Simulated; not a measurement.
# ReRu: a trial structure relaxed, part 2 of 2

Where does this trial cell of ReRu go when cell and atoms are let free?

DFT PBE, scalar-relativistic, plane waves, PAW.

**5. Final relaxation**

The end of the coarse run is made exact in the group found at a tolerance of 0.06 Å and reduced to its primitive cell.

Contents of input.yaml:

```yaml
crystal:
  lattice:
    - [3.086050515, 0.0, 0.0]
    - [0.0, 3.086050515, 0.0]
    - [0.0, 0.0, 3.086050515]
  atoms:
    - { symbol: Re, position: [0.0, 0.0, 0.0], spin: 0.22 }
    - { symbol: Ru, position: [0.5, 0.5, 0.5], spin: 0.57 }
basis:
  ecutwfc: 420
kpoints:
  mp_grid: { grid: [18, 18, 18] }
hamiltonian:
  xc: pbe
scf:
  occupations: { method: gaussian, width: 0.1 }
output:
  forces: true
  stress: true
  eigenvalues: true
  populations: true
magnetization:
  spin_polarized: true
relax:
  adjacent_minimum: "off"
  f_tol: 0.01
  max_steps: 80
  cell: { stress_tol: 0.05 }
```

Launch:

```bash
$ dft run input.yaml --threads 1 --pin off --max-ram 2048MiB --backend cpu --events-out ev --progress --plain --runs-dir out
```

Output (excerpt; [...] marks lines left out):

```text
Warning: RAYON_NUM_THREADS=1 ignored (pool sized by the plan → 1); use --threads N
[...]
Pseudopotentials: kind: paw
Pseudopotential: Re, paw, valence charge 15, recommended cutoff 420 eV (normal), Re.paw
Pseudopotential: Ru, paw, valence charge 16, recommended cutoff 420 eV (normal), Ru.paw
Functional definition: PBE
[...]
Crystal: 2 atoms, lattice volume = 29.391 Å³
Basis set: ecut = 420 eV, 587 PW (Γ), exchange–correlation on 48×48×48 points (8 copies of the dense FFT grid, shifted against one another)
Bands: 20, of which v1, the nominal top of the filled ones, is band 16 counted from 1 (15 counted from 0)
Symmetry: 48 space group operations
Space group: Pm-3m (ITA 221), of the structure as read, at distance tolerance 3.1e-5 Å
Magnetic group: BNS 221.92 (UNI 1594), of the structure as read, at distance tolerance 3.1e-5 Å
k-points: 220 of 5832
[...]
Starting moments: Σ|m| = 0.79 μB on 2 of 2 sites
[...]
  atom   1  Re    -0.00000000     0.00000000     0.00000000
  atom   2  Ru     0.00000000    -0.00000000     0.00000000
[...]
--- Stress (GPa, compression-positive) ---
       -0.033913       0.000000       0.000000
        0.000000      -0.033913       0.000000
        0.000000       0.000000      -0.033913
  P = ⅓ Tr σ = -0.0339 GPa (-0.339 kbar)
--- Band table (eV; the first three rows and the last of 440) ---
[... band rows left out ...]
[...]
--- Relaxed structure (1 steps of the walk, 1 accepted, 1 SCFs on fresh bases) ---
  F+E_penalty+E_count = -16745.65675711 eV   max|allowed force component| = 1.591e-29 eV/Å   (the final SCF, on the basis selected at the relaxed cell)
  cell:  # Å, volume = 29.3906 Å³
    - [3.086050515, 0.0, 0.0]
    - [0.0, 3.086050515, 0.0]
    - [0.0, 0.0, 3.086050515]
  atoms:
    - { symbol: Re, position: [0.0, 0.0, 0.0] }
    - { symbol: Ru, position: [0.5, 0.5, 0.5] }
--- Löwdin populations: 2 sites ---
  site symbol       q [e]    m [muB]
     0     Re     14.7439     0.1343
     1     Ru     15.9886     0.4039
  spilling = 0.008627 (of n_electrons = 31.000000)
```

Wall time 68 s (1 thread of Arm Neoverse N1, shared host); peak memory 0.6 GiB.

Relaxation path:

```
step  energy from step 1 (eV/cell)  largest force component (eV/Å)  pressure (GPa)  volume (Å³)
   1                        0.0000                          0.0000           -0.03        29.39
   2                        0.0000                          0.0000           -0.03        29.39
```

Step 1 is the start. Step 2 repeats the geometry before it on a plane-wave basis chosen anew for that cell, so its energy need not be comparable with the rows above.

|  | before | after | change |
| --- | --- | --- | --- |
| a (Å) | 3.086 | 3.086 | 0.0 % |
| b (Å) | 3.086 | 3.086 | 0.0 % |
| c (Å) | 3.086 | 3.086 | 0.0 % |
| volume (Å³/atom) | 14.70 | 14.70 | 0.0 % |
| shortest distance (Å) | 2.673 | 2.673 | 0.0 % |
| space group (0.01 Å) | Pm-3m | Pm-3m | same |

The run keeps the 48 symmetry operations of the start, so it could not have lowered the symmetry.

By site:

```tsv
atom	moment in the atom's sphere (μB)	Löwdin electrons
Re1	0.11	14.74
Ru2	0.40	15.99
```

The Löwdin counts miss 0.27 of the 31 electrons, which the atomic orbitals do not span, so they are no charges.

**6. Variant: ecutrho_ratio 12, xc_grid 1**

Edit input.yaml of step 5 so:

```diff
@@ -10,2 +10,4 @@
   ecutwfc: 420
+  ecutrho_ratio: 12
+  xc_grid: 1
 kpoints:
@@ -18,11 +20,5 @@
   forces: true
+  eigenvalues: true
   stress: true
-  eigenvalues: true
-  populations: true
 magnetization:
   spin_polarized: true
-relax:
-  adjacent_minimum: "off"
-  f_tol: 0.01
-  max_steps: 80
-  cell: { stress_tol: 0.05 }
```

Launch:

```bash
$ dft run input.yaml --threads 1 --pin off --max-ram 2048MiB --backend cpu --events-out ev --progress --plain --runs-dir out
```

Output (excerpt; [...] marks lines left out):

```text
Warning: RAYON_NUM_THREADS=1 ignored (pool sized by the plan → 1); use --threads N
[...]
Pseudopotentials: kind: paw
Pseudopotential: Re, paw, valence charge 15, recommended cutoff 420 eV (normal), Re.paw
Pseudopotential: Ru, paw, valence charge 16, recommended cutoff 420 eV (normal), Ru.paw
Functional definition: PBE
[...]
Crystal: 2 atoms, lattice volume = 29.391 Å³
Basis set: ecut = 420 eV, 587 PW (Γ)
Bands: 20, of which v1, the nominal top of the filled ones, is band 16 counted from 1 (15 counted from 0)
Symmetry: 48 space group operations
Space group: Pm-3m (ITA 221), of the structure as read, at distance tolerance 3.1e-5 Å
Magnetic group: BNS 221.92 (UNI 1594), of the structure as read, at distance tolerance 3.1e-5 Å
k-points: 220 of 5832
[...]
Starting moments: Σ|m| = 0.79 μB on 2 of 2 sites
[...]
SCF converged after 11 iterations
Magnetization: 0.5298 μB (15.7649 up, 15.2351 down)
Absolute magnetization: 0.5380 μB (∫|ρ↑−ρ↓|, with the PAW one-centre terms)
Spin contamination: 0.0090 ħ² per cell (⟨S²⟩ above its minimum at these occupations)
Per-site moments (μB) at R_I (Å): [(0.10746837093949207, 1.1024467341327207), (0.3967490711337902, 1.1024467341327207)]
Free energy (F): -16745.656751 eV
[...]
E sigma→0 (E₀):  -16745.648629 eV
Entropy (-TS):   -0.016243 eV (-8.122 meV/atom)
Fermi energy:    23.241644 eV
[...]
--- Forces (eV/Å), atoms counted from 1 ---
  atom   1  Re    -0.00000000     0.00000000     0.00000000
  atom   2  Ru     0.00000000     0.00000000     0.00000000
[...]
--- Stress (GPa, compression-positive) ---
       -0.033943       0.000000       0.000000
       -0.000000      -0.033943       0.000000
        0.000000       0.000000      -0.033943
  P = ⅓ Tr σ = -0.0339 GPa (-0.339 kbar)
--- Band table (eV; the first three rows and the last of 440) ---
[... band rows left out ...]
[...]
```

Wall time 42 s (1 thread of Arm Neoverse N1, shared host); peak memory 0.61 GiB.

```tsv
run	ending	energy change	pressure (GPa)	gap (eV)	abs. moment (μB)	force (eV/Å)	cycles	time
step 5	converged	0	0.0	0.00	0.54	0.00	-	68 s
variant	converged	0.0 meV/atom	0.0	0.00	0.54	0.00	11	42 s
```

Changing the numerical grids leaves the energy as it was (0.0 meV/atom).

**7. Summary of results**

This closing draws on all 2 parts. Changes of volume or cell count from the first structure of part 1.

```
                              quantity                                                                      value
symmetry at the end (tolerance 0.05 Å)                                                space group Pm-3m (No. 221)
                     conventional cell  a = 3.086 Å, b = 3.086 Å, c = 3.086 Å, α = 90.00°, β = 90.00°, γ = 90.00°
                                volume                                                              14.70 Å³/atom
              energy over the elements                                                              +0.56 eV/atom
                       gap on the mesh                                                               none (metal)
                          total moment                                                               0.53 μB/cell
```

What this shows: The space group Pm-3m (No. 221) is kept, and the volume per atom grows by 7.1 % from the first guess. The formation energy is positive, so the separate elements lie lower. No finished test with a distortion of lower symmetry is shown, so the end may be a saddle point. Spin-orbit coupling is left out for Re. Other magnetic orders were not searched.
